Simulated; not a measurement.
# BeBrF: what a guessed cell relaxes into, part 4 of 4

Aim: relax a trial structure of BeBrF and see where it ends.

DFT PBE, scalar-relativistic, plane waves, PAW.

## 6. Changed: mixing.algorithm msr1, mixing.beta 0.05, mixing.ndim 2, ecutwfc left out

The input, input.yaml:

```yaml
crystal:
  lattice:
    - [3.6487427836, 0.0, 0.0]
    - [0.0, 3.6487427836, 0.0]
    - [0.0, 0.0, 7.6227894951]
  atoms:
    - { symbol: Be, position: [0.0, 0.0, 0.0] }
    - { symbol: Be, position: [0.5, 0.5, 0.0] }
    - { symbol: Br, position: [0.5, 0.0, 0.2680209099] }
    - { symbol: Br, position: [0.0, 0.5, 0.7319790901] }
    - { symbol: F, position: [0.5, 0.0, 0.9226669417] }
    - { symbol: F, position: [0.0, 0.5, 0.0773330583] }
kpoints:
  mp_grid: { grid: [6, 6, 4] }
hamiltonian:
  xc: pbe
scf:
  occupations: { method: gaussian, width: 0.02 }
  mixing: { algorithm: msr1, beta: 0.05, ndim: 2 }
output:
  forces: true
  eigenvalues: true
  stress: true
relax:
  adjacent_minimum: "off"
  f_tol: 0.01
  max_steps: 80
  cell: { stress_tol: 0.05 }
```

Command:

```sh
> dft run input.yaml --threads 1 --pin off --max-ram 2048MiB --backend cpu --events-out ev --progress --plain --runs-dir out
```

What it wrote:

```text
Warning: RAYON_NUM_THREADS=1 ignored (pool sized by the plan → 1); use --threads N
Engine: dft, aarch64-unknown-linux-gnu
Pseudopotentials: kind: paw
Pseudopotential: Be, paw, valence charge 2, recommended cutoff 420 eV (normal), Be.paw
Pseudopotential: Br, paw, valence charge 7, recommended cutoff 420 eV (normal), Br.paw
Pseudopotential: F, paw, valence charge 7, recommended cutoff 420 eV (normal), F.paw
Functional definition: PBE
  parameter kappa = 0.804
  parameter beta = 0.06672455060314922
  exchange = pbe_x(kappa = kappa, mu = beta*pi^2/3)
  correlation = pbe_c(beta = beta)
Crystal: 6 atoms, lattice volume = 101.485 Å³
Basis set: ecut = 420 eV, 1961 PW (Γ), exchange–correlation on 50×50×108 points (8 copies of the dense FFT grid, shifted against one another)
Bands: 22, of which v1, the nominal top of the filled ones, is band 16 counted from 1 (15 counted from 0)
Symmetry: 16 space group operations
Space group: P4/nmm (ITA 129), of the structure as read, at distance tolerance 4.7e-5 Å
k-points: 30 of 144
Non-local potential: Be, projectors of the file, l = 0: 2, l = 1: 2, l = 2: 1
Non-local potential: Br, projectors of the file, l = 0: 2, l = 1: 2, l = 2: 2
Non-local potential: F, projectors of the file, l = 0: 2, l = 1: 2, l = 2: 1
PAW form: soft (Blöchl's): semilocal exchange-correlation on the pseudo side does not see the compensation charge
PAW one-centre angular grid: Be, 110 points (default); XC on 64 Gauss nodes
PAW one-centre angular grid: Br, 110 points (default); XC on 64 Gauss nodes
PAW one-centre angular grid: F, 110 points (default); XC on 64 Gauss nodes
Initial density: superposition of atomic densities (neutral atoms: chi_scale 0, normalization atom), corrected by the library's trained network
Initial wavefunctions: pseudopotential atomic-orbital guess
Functional: x = pbe(κ = 0.804, μ = 0.2195149727645171), c = pbe(β = 0.06672455060314922)
SCF iter   1: F=—  HF=-7370.127939 eV  |F-HF|=—  |Δ(HF+E_count)|=         —  Δρ=3.42e-3  dr2=8.77e-3  ethr=1.77e-3  ⟨swp⟩=9.8  Hψ=4420  notcnv=0
preconditioner: auto → Resta (q_TF=auto, 2.251 Å⁻¹)  ε∞=3.9  [insulator: Δε(μ)=2.964 eV  Ē_g=11.409 eV  σ=0.020 eV  W_gap=1.00  n_scr=16 (ndim 2)  ℏωp=19.5 eV  f_vac=0.119  D(μ)=0.00/eV (n_scr^D=0)  ε∞_Penn≈3.9]
SCF iter   2: F=—  HF=-7370.129080 eV  |F-HF|=—  |Δ(HF+E_count)|=   1.14e-3  Δρ=3.37e-3  dr2=1.62e-2  ethr=2.74e-5  ⟨swp⟩=2.4  Hψ=1385  notcnv=0  defer=38
SCF iter   3: F=—  HF=-7370.129128 eV  |F-HF|=—  |Δ(HF+E_count)|=   4.73e-5  Δρ=3.39e-3  dr2=1.64e-2  ethr=2.74e-5  ⟨swp⟩=1.0  Hψ=602  notcnv=0  defer=38
SCF iter   4: F=—  HF=-7370.128477 eV  |F-HF|=—  |Δ(HF+E_count)|=   6.50e-4  Δρ=2.27e-3  dr2=7.43e-3  ethr=2.74e-5  ⟨swp⟩=2.0  Hψ=703  notcnv=0  defer=38
SCF iter   5: F=—  HF=-7370.128623 eV  |F-HF|=—  |Δ(HF+E_count)|=   1.46e-4  Δρ=7.84e-4  dr2=5.66e-4  ethr=2.32e-5  ⟨swp⟩=2.0  Hψ=885  notcnv=0  defer=38
SCF iter   6: F=—  HF=-7370.128693 eV  |F-HF|=—  |Δ(HF+E_count)|=   7.01e-5  Δρ=4.22e-4  dr2=1.73e-4  ethr=1.77e-6  ⟨swp⟩=2.2  Hψ=964  notcnv=0  defer=38
SCF iter   7: F=—  HF=-7370.128755 eV  |F-HF|=—  |Δ(HF+E_count)|=   6.19e-5  Δρ=2.07e-4  dr2=5.32e-5  ethr=5.39e-7  ⟨swp⟩=2.2  Hψ=938  notcnv=0  defer=38
SCF iter   8: F=—  HF=-7370.128752 eV  |F-HF|=—  |Δ(HF+E_count)|=   2.65e-6  Δρ=1.96e-4  dr2=2.73e-5  ethr=1.66e-7  ⟨swp⟩=2.3  Hψ=1051  notcnv=0  defer=38
SCF iter   9: F=—  HF=-7370.128748 eV  |F-HF|=—  |Δ(HF+E_count)|=   4.12e-6  Δρ=9.15e-5  dr2=6.66e-6  ethr=8.52e-8  ⟨swp⟩=2.0  Hψ=1061  notcnv=0  defer=38
SCF iter  10: F=—  HF=-7370.128749 eV  |F-HF|=—  |Δ(HF+E_count)|=   3.75e-7  Δρ=2.88e-5  dr2=1.21e-6  ethr=2.08e-8  ⟨swp⟩=2.4  Hψ=1023  notcnv=0  defer=38
SCF iter  11: F=—  HF=-7370.128750 eV  |F-HF|=—  |Δ(HF+E_count)|=   1.21e-6  Δρ=2.30e-5  dr2=4.55e-7  ethr=3.77e-9  ⟨swp⟩=2.2  Hψ=817  notcnv=0  defer=38
SCF iter  12: F=—  HF=-7370.128750 eV  |F-HF|=—  |Δ(HF+E_count)|=   3.46e-7  Δρ=2.29e-5  dr2=3.48e-7  ethr=1.42e-9  ⟨swp⟩=2.3  Hψ=1095  notcnv=0  defer=38
SCF iter  13: F=-7370.128750 eV  HF=-7370.128750 eV  |F-HF|=3.37e-8  |Δ(HF+E_count)|=   1.10e-7  Δρ=3.81e-6  dr2=2.30e-8  ethr=3.13e-10  ⟨swp⟩=9.0  Hψ=3425  notcnv=0
SCF 1 converged in 13 iterations: F = -7370.128750 eV  dr2 = 2.30e-8
relax step   1: F+E_penalty+E_count = -7370.12875010 eV  Δ(F+E_penalty+E_count) = +0.000e0 eV  max|allowed force component| = 8.673e-3 eV/Å  Δτ_max = 0.0000 Å  P = -0.030 GPa  Ω = 101.485 Å³  (13 SCF iters, dr2 threshold 1.00e-7 eV, accepted)
Crystal: 6 atoms, lattice volume = 102.021 Å³
Basis set: ecut = 420 eV, 1977 PW (Γ), exchange–correlation on 50×50×108 points (8 copies of the dense FFT grid, shifted against one another)
Initial density: handed on by an earlier stage of this run
Initial wavefunctions: those handed on with the density
iter 1 solved again at ethr=6.03e-6 eV; its pass at ethr=3.10e-3 eV (dr2=1.93e-3 eV) is discarded
SCF iter   1: F=—  HF=-7370.129045 eV  |F-HF|=—  |Δ(HF+E_count)|=         —  Δρ=7.86e-4  dr2=1.70e-3  ethr=6.03e-6  ⟨swp⟩=3.4  Hψ=4280  notcnv=0
preconditioner: auto → Resta (q_TF=auto, 2.249 Å⁻¹)  ε∞=3.9  [insulator: Δε(μ)=2.979 eV  Ē_g=11.423 eV  σ=0.020 eV  W_gap=1.00  n_scr=16 (ndim 2)  ℏωp=19.5 eV  f_vac=0.129  D(μ)=0.00/eV (n_scr^D=0)  ε∞_Penn≈3.9]
SCF iter   2: F=—  HF=-7370.128991 eV  |F-HF|=—  |Δ(HF+E_count)|=   5.44e-5  Δρ=7.24e-4  dr2=1.43e-3  ethr=5.31e-6  ⟨swp⟩=1.0  Hψ=660  notcnv=0
SCF iter   3: F=—  HF=-7370.128720 eV  |F-HF|=—  |Δ(HF+E_count)|=   2.71e-4  Δρ=1.75e-4  dr2=1.52e-5  ethr=4.46e-6  ⟨swp⟩=2.0  Hψ=752  notcnv=0
SCF iter   4: F=—  HF=-7370.128696 eV  |F-HF|=—  |Δ(HF+E_count)|=   2.39e-5  Δρ=8.39e-5  dr2=4.13e-6  ethr=4.74e-8  ⟨swp⟩=2.2  Hψ=1131  notcnv=0
SCF iter   5: F=—  HF=-7370.128696 eV  |F-HF|=—  |Δ(HF+E_count)|=   1.92e-7  Δρ=3.42e-5  dr2=8.52e-7  ethr=1.29e-8  ⟨swp⟩=2.8  Hψ=1139  notcnv=0
SCF iter   6: F=—  HF=-7370.128696 eV  |F-HF|=—  |Δ(HF+E_count)|=   1.16e-7  Δρ=1.90e-5  dr2=3.27e-7  ethr=2.66e-9  ⟨swp⟩=2.0  Hψ=1053  notcnv=0
SCF iter   7: F=-7370.128696 eV  HF=-7370.128696 eV  |F-HF|=2.36e-9  |Δ(HF+E_count)|=   2.63e-8  Δρ=8.27e-6  dr2=7.44e-8  ethr=4.81e-10  ⟨swp⟩=5.6  Hψ=2758  notcnv=0
SCF 2 converged in 7 iterations: F = -7370.128696 eV  dr2 = 7.44e-8
relax step   2: F+E_penalty+E_count = -7370.12869614 eV  Δ(F+E_penalty+E_count) = +5.396e-5 eV  max|allowed force component| = 2.686e-2 eV/Å  Δτ_max = 0.0113 Å  P = -0.039 GPa  Ω = 102.021 Å³  energy of the carried Pulay correction = -9.755e-4 eV  (7 SCF iters, dr2 threshold 1.54e-7 eV, accepted)
Crystal: 6 atoms, lattice volume = 103.456 Å³
Basis set: ecut = 420 eV, 2027 PW (Γ), exchange–correlation on 50×50×108 points (8 copies of the dense FFT grid, shifted against one another)
iter 1 solved again at ethr=4.44e-5 eV; its pass at ethr=3.10e-3 eV (dr2=1.42e-2 eV) is discarded
SCF iter   1: F=—  HF=-7370.129248 eV  |F-HF|=—  |Δ(HF+E_count)|=         —  Δρ=2.45e-3  dr2=1.39e-2  ethr=4.44e-5  ⟨swp⟩=2.3  Hψ=4420  notcnv=0
preconditioner: auto → Resta (q_TF=auto, 2.244 Å⁻¹)  ε∞=3.9  [insulator: Δε(μ)=2.992 eV  Ē_g=11.437 eV  σ=0.020 eV  W_gap=1.00  n_scr=16 (ndim 2)  ℏωp=19.3 eV  f_vac=0.144  D(μ)=0.00/eV (n_scr^D=0)  ε∞_Penn≈3.9]
SCF iter   2: F=—  HF=-7370.128819 eV  |F-HF|=—  |Δ(HF+E_count)|=   4.29e-4  Δρ=2.25e-3  dr2=1.17e-2  ethr=4.35e-5  ⟨swp⟩=1.0  Hψ=660  notcnv=0
SCF iter   3: F=—  HF=-7370.126611 eV  |F-HF|=—  |Δ(HF+E_count)|=   2.21e-3  Δρ=5.37e-4  dr2=1.22e-4  ethr=3.67e-5  ⟨swp⟩=2.0  Hψ=958  notcnv=0
SCF iter   4: F=—  HF=-7370.126642 eV  |F-HF|=—  |Δ(HF+E_count)|=   3.07e-5  Δρ=2.97e-4  dr2=3.78e-5  ethr=3.82e-7  ⟨swp⟩=2.5  Hψ=1170  notcnv=0
SCF iter   5: F=—  HF=-7370.126671 eV  |F-HF|=—  |Δ(HF+E_count)|=   2.93e-5  Δρ=1.36e-4  dr2=1.00e-5  ethr=1.18e-7  ⟨swp⟩=1.9  Hψ=1003  notcnv=0
SCF iter   6: F=—  HF=-7370.126672 eV  |F-HF|=—  |Δ(HF+E_count)|=   2.17e-7  Δρ=4.40e-5  dr2=1.23e-6  ethr=3.13e-8  ⟨swp⟩=2.7  Hψ=1207  notcnv=0
SCF iter   7: F=—  HF=-7370.126672 eV  |F-HF|=—  |Δ(HF+E_count)|=   6.60e-8  Δρ=2.55e-5  dr2=4.62e-7  ethr=3.85e-9  ⟨swp⟩=2.4  Hψ=1130  notcnv=0
SCF iter   8: F=—  HF=-7370.126672 eV  |F-HF|=—  |Δ(HF+E_count)|=   4.34e-8  Δρ=9.01e-6  dr2=9.65e-8  ethr=1.44e-9  ⟨swp⟩=2.3  Hψ=1065  notcnv=0
SCF iter   9: F=-7370.126672 eV  HF=-7370.126672 eV  |F-HF|=1.02e-8  |Δ(HF+E_count)|=   2.38e-8  Δρ=3.81e-6  dr2=2.11e-8  ethr=1.41e-10  ⟨swp⟩=5.0  Hψ=2480  notcnv=0
SCF 3 converged in 9 iterations: F = -7370.126672 eV  dr2 = 2.11e-8
relax step   3: F+E_penalty+E_count = -7370.12667175 eV  Δ(F+E_penalty+E_count) = +2.024e-3 eV  max|allowed force component| = 3.950e-2 eV/Å  Δτ_max = 0.0330 Å  P = +0.070 GPa  Ω = 103.456 Å³  energy of the carried Pulay correction = -3.487e-3 eV  (9 SCF iters, dr2 threshold 4.51e-8 eV, accepted)
[... from here on, the SCF cycles and remarks between the steps are left out ...]
relax step   4: F+E_penalty+E_count = -7370.12749905 eV  Δ(F+E_penalty+E_count) = -8.273e-4 eV  max|allowed force component| = 6.690e-3 eV/Å  Δτ_max = 0.0111 Å  P = -0.030 GPa  Ω = 103.113 Å³  energy of the carried Pulay correction = -2.916e-3 eV  (7 SCF iters, dr2 threshold 1.60e-7 eV, accepted)
relax step   5: F+E_penalty+E_count = -7370.12758360 eV  Δ(F+E_penalty+E_count) = -8.455e-5 eV  max|allowed force component| = 3.053e-3 eV/Å  Δτ_max = 0.0004 Å  P = +0.001 GPa  Ω = 103.065 Å³  energy of the carried Pulay correction = -2.838e-3 eV  (6 SCF iters, dr2 threshold 8.23e-9 eV, accepted)
relax step   6: F+E_penalty+E_count = -7370.13106165 eV  Δ(F+E_penalty+E_count) = -3.478e-3 eV  max|allowed force component| = 2.771e-3 eV/Å  Δτ_max = 0.0000 Å  P = +0.065 GPa  Ω = 103.065 Å³  stress off target by 1.47e-1 GPa  SCF on the basis re-selected at this cell (its energy is not comparable with the rows above)  (9 SCF iters)
relax step   7: F+E_penalty+E_count = -7370.13016947 eV  Δ(F+E_penalty+E_count) = +8.922e-4 eV  max|allowed force component| = 1.262e-3 eV/Å  Δτ_max = 0.0146 Å  P = +0.034 GPa  Ω = 103.843 Å³  energy of the carried Pulay correction = -1.379e-3 eV  (7 SCF iters, dr2 threshold 5.38e-8 eV, accepted)
relax step   8: F+E_penalty+E_count = -7370.12896015 eV  Δ(F+E_penalty+E_count) = +1.209e-3 eV  max|allowed force component| = 2.007e-3 eV/Å  Δτ_max = 0.0135 Å  P = +0.001 GPa  Ω = 104.574 Å³  energy of the carried Pulay correction = -2.727e-3 eV  (11 SCF iters, dr2 threshold 7.40e-9 eV, accepted)
relax step   9: F+E_penalty+E_count = -7370.13203738 eV  Δ(F+E_penalty+E_count) = -3.077e-3 eV  max|allowed force component| = 1.842e-3 eV/Å  Δτ_max = 0.0000 Å  P = +0.025 GPa  Ω = 104.574 Å³  stress off target by 8.55e-2 GPa  SCF on the basis re-selected at this cell (its energy is not comparable with the rows above)  (9 SCF iters)
relax step  10: F+E_penalty+E_count = -7370.13091661 eV  Δ(F+E_penalty+E_count) = +1.121e-3 eV  max|allowed force component| = 2.101e-3 eV/Å  Δτ_max = 0.0146 Å  P = +0.021 GPa  Ω = 105.334 Å³  energy of the carried Pulay correction = -1.336e-3 eV  (8 SCF iters, dr2 threshold 1.83e-8 eV, accepted)
relax step  11: F+E_penalty+E_count = -7370.13053443 eV  Δ(F+E_penalty+E_count) = +3.822e-4 eV  max|allowed force component| = 6.173e-4 eV/Å  Δτ_max = 0.0035 Å  P = -0.002 GPa  Ω = 105.556 Å³  energy of the carried Pulay correction = -1.729e-3 eV  (12 SCF iters, accepted)
iter 1 solved again at ethr=2.55e-5 eV; its pass at ethr=3.10e-3 eV (dr2=8.17e-3 eV) is discarded
SCF iter   1: F=—  HF=-7370.132247 eV  |F-HF|=—  |Δ(HF+E_count)|=         —  Δρ=9.33e-5  dr2=1.33e-6  ethr=2.55e-5  ⟨swp⟩=2.7  Hψ=5807  notcnv=0
eigensolver tolerance schedule: the retry pair's looser diagonalisation over-reported the residual by 6166.04 of it (diagonalisation noise at an unbounded share of the residual, at the tolerance the schedule requests for it); recorded, not acted on — ethr = c·dr2/N_el stays at c = 1.0e-1
preconditioner: auto → Resta (q_TF=auto, 2.236 Å⁻¹)  ε∞=3.8  [insulator: Δε(μ)=3.025 eV  Ē_g=11.437 eV  σ=0.020 eV  W_gap=1.00  n_scr=16 (ndim 2)  ℏωp=19.1 eV  f_vac=0.160  D(μ)=0.00/eV (n_scr^D=0)  ε∞_Penn≈3.8]
SCF iter   2: F=—  HF=-7370.132459 eV  |F-HF|=—  |Δ(HF+E_count)|=   2.12e-4  Δρ=8.67e-5  dr2=1.02e-6  ethr=4.14e-9  ⟨swp⟩=4.2  Hψ=1885  notcnv=0
SCF iter   3: F=—  HF=-7370.132475 eV  |F-HF|=—  |Δ(HF+E_count)|=   1.64e-5  Δρ=6.11e-5  dr2=4.55e-7  ethr=3.19e-9  ⟨swp⟩=1.4  Hψ=795  notcnv=0
SCF iter   4: F=—  HF=-7370.132494 eV  |F-HF|=—  |Δ(HF+E_count)|=   1.89e-5  Δρ=1.89e-5  dr2=5.72e-8  ethr=1.42e-9  ⟨swp⟩=2.1  Hψ=1010  notcnv=0
SCF iter   5: F=—  HF=-7370.132496 eV  |F-HF|=—  |Δ(HF+E_count)|=   2.03e-6  Δρ=3.74e-6  dr2=4.84e-9  ethr=1.79e-10  ⟨swp⟩=2.7  Hψ=1191  notcnv=0
SCF iter   6: F=—  HF=-7370.132496 eV  |F-HF|=—  |Δ(HF+E_count)|=   2.01e-8  Δρ=1.33e-6  dr2=8.50e-10  ethr=1.51e-11  ⟨swp⟩=2.1  Hψ=1068  notcnv=0
SCF iter   7: F=—  HF=-7370.132496 eV  |F-HF|=—  |Δ(HF+E_count)|=  9.03e-10  Δρ=6.55e-7  dr2=1.71e-10  ethr=2.66e-12  ⟨swp⟩=2.8  Hψ=1209  notcnv=0
SCF iter   8: F=-7370.132496 eV  HF=-7370.132496 eV  |F-HF|=5.28e-11  |Δ(HF+E_count)|=  2.78e-10  Δρ=2.77e-7  dr2=3.47e-11  ethr=1.00e-12  ⟨swp⟩=5.9  Hψ=2607  notcnv=0
SCF 12 converged in 8 iterations: F = -7370.132496 eV  dr2 = 3.47e-11
relax step  12: F+E_penalty+E_count = -7370.13249604 eV  Δ(F+E_penalty+E_count) = -1.962e-3 eV  max|allowed force component| = 4.625e-4 eV/Å  Δτ_max = 0.0000 Å  P = +0.010 GPa  Ω = 105.556 Å³  stress off target by 4.44e-2 GPa  SCF on the basis re-selected at this cell (its energy is not comparable with the rows above)  (8 SCF iters)
basis re-selected at this cell: Δ(F+E_penalty+E_count) = -1.962e-3 eV, ΔP = +0.011 GPa vs the last step (what re-selecting the basis moved, of the pressure what is left beyond the Pulay correction that the steps carried, after the strain that the cell walked since its last selection, with what the two solves' SCF thresholds leave and, on support functions, any second-order correction that the steps lacked; it is no measure of the basis error at this ecutwfc). This SCF's stress stands 4.44e-2 GPa from its target on what of the cell is left free (relax.cell.stress_tol is 5.00e-2 GPa) and its largest allowed force component is 4.63e-4 eV/Å (relax.f_tol is 1.00e-2 eV/Å): within both
SCF converged after 8 iterations
Free energy (F): -7370.132496 eV
Harris-Foulkes:  -7370.132496 eV  (|F-HF|=5.28e-11)
Internal energy: -7370.132496 eV  (E = F + TS)
E sigma→0 (E₀):  -7370.132496 eV
Fermi energy:    4.271281 eV
--- Per-component energies (eV) ---
  E_band       = -170.001936
  E_kinetic    = 715.464786
  E_local      = -2763.053175  (includes V_loc(G=0)·N_el)
  E_nonlocal   = 294.090963
  E_hartree    = 1095.408395
  E_xc         = -725.397916
  E_vxc        = -450.065166  (∫ρ·V_xc dr)
  E_paw        = -5012.403816  (= ΣΔE_a)
  E_vpaw       = -157.260334  (= ΣTr[D̂ρ^β])
  E_aug_tail   = 0.004100  (compensation charges beyond the density's cutoff)
  E_ewald      = -974.245832
  E_smearing   = -0.000000  (= −TS)
  E_closure    = 0.000000  (closes the sum)
  Σ components = -7370.132496   (vs F -7370.132496, Δ=0.00e0)
--- Forces (eV/Å), atoms counted from 1 ---
  atom   1  Be    -0.00000000     0.00000000     0.00000000
  atom   2  Be     0.00000000     0.00000000    -0.00000000
  atom   3  Br    -0.00000000     0.00000000     0.00039325
  atom   4  Br     0.00000000     0.00000000    -0.00039325
  atom   5  F      0.00000000     0.00000000    -0.00046253
  atom   6  F     -0.00000000     0.00000000     0.00046253
  max |Σ_I F_I| component: 2.17e-19 eV/Å
--- Stress (GPa, compression-positive) ---
       -0.007390       0.000000       0.000000
        0.000000      -0.007390       0.000000
        0.000000       0.000000       0.044381
  P = ⅓ Tr σ = 0.0099 GPa (0.099 kbar)
--- Band table (eV; the first three rows and the last of 30) ---
  k-point 0: bands = ["-22.9141", "-22.2665", "-10.9028", "-10.7316", "-5.9053", "-5.9053", "-3.9621", "-3.9621", "-3.9141", "-3.5750", "0.2782", "1.4593", "2.5255", "2.5255", "2.7067", "2.7067", "5.7837", "6.8750", "7.8577", "8.9282", "9.8542", "9.8542"]
  k-point 1: bands = ["-22.9142", "-22.2664", "-10.9216", "-10.7113", "-5.9052", "-5.9052", "-3.9621", "-3.9621", "-3.9075", "-3.5915", "0.3957", "1.2825", "2.4992", "2.4992", "2.7345", "2.7345", "6.0622", "6.8793", "7.8485", "8.5235", "9.8747", "9.8747"]
  k-point 2: bands = ["-22.9142", "-22.2664", "-10.9373", "-10.6940", "-5.9053", "-5.9053", "-3.9622", "-3.9622", "-3.9003", "-3.6084", "0.5806", "1.0428", "2.4781", "2.4781", "2.7571", "2.7571", "6.4193", "6.8837", "7.8392", "8.0736", "9.8954", "9.8954"]
  k-point 29: bands = ["-22.5810", "-22.5810", "-10.2699", "-10.2699", "-6.3716", "-6.3716", "-4.0870", "-4.0870", "-3.7452", "-3.7452", "0.6912", "0.6912", "1.1847", "1.1847", "1.6633", "1.6633", "7.8364", "7.8364", "8.7824", "8.7824", "8.7959", "8.7959"]
--- Relaxed structure (9 steps of the walk, 9 accepted, 3 SCFs on fresh bases) ---
  F+E_penalty+E_count = -7370.13249604 eV   max|allowed force component| = 4.625e-4 eV/Å   (the final SCF, on the basis selected at the relaxed cell)
  cell:  # Å, volume = 105.5561 Å³
    - [3.6428098348653246, -1.647789226637166e-35, 0.0]
    - [-1.647789226637166e-35, 3.6428098348653246, 0.0]
    - [0.0, 0.0, 7.954450866166225]
  atoms:
    - { symbol: Be, position: [-3.6436772598924706e-36, 3.780060110469051e-37, 9.482112142652007e-21] }
    - { symbol: Be, position: [0.5, 0.5, 9.482112142652007e-21] }
    - { symbol: Br, position: [0.5, 3.0068659969640175e-37, 0.2576204119553697] }
    - { symbol: Br, position: [7.586967238768142e-36, 0.5, 0.7423795880446307] }
    - { symbol: F, position: [0.5, 3.5223287393007072e-37, 0.9264528173261619] }
    - { symbol: F, position: [-1.6913621232922606e-36, 0.5, 0.07354718267383827] }
```

It took 65 s on 1 thread of Arm Neoverse V1, shared host; peak memory 0.36 GiB.

```tsv
run	ending	energy change	pressure (GPa)	gap (eV)	force (eV/Å)	cycles	time
step 5	converged	0	0.0	3.02	0.00	-	62 s
variant	converged	0.0 meV/atom	0.0	3.03	0.00	-	65 s
```

With the changed mixing the energy agrees within 0.5 meV/atom.

## 7. What came out

What follows sums up all 4 parts. Changes of volume or cell count from the first structure of part 1.

| quantity | value |
| --- | --- |
| symmetry at the end (tolerance 0.02 Å) | space group P4/nmm (No. 129) |
| conventional cell | a = 3.643 Å, b = 3.643 Å, c = 7.954 Å, α = 90.00°, β = 90.00°, γ = 90.00° |
| volume | 17.59 Å³/atom |
| energy over the elements (uncorrected; H, N, O, F and Cl as molecules) | -1.18 eV/atom |
| gap on the mesh | 3.02 eV |

The space group P4/nmm (No. 129) is kept, and the volume per atom grows by 8.9 % from the first guess. It lies below the elements, which doesn't yet make it stable: competing phases were not computed in this session. No finished test with a distortion of lower symmetry is shown, so the end may be a saddle point. Layers here are held mostly by dispersion, which this level lacks, so their spacing and the stiffness across them are unreliable there.
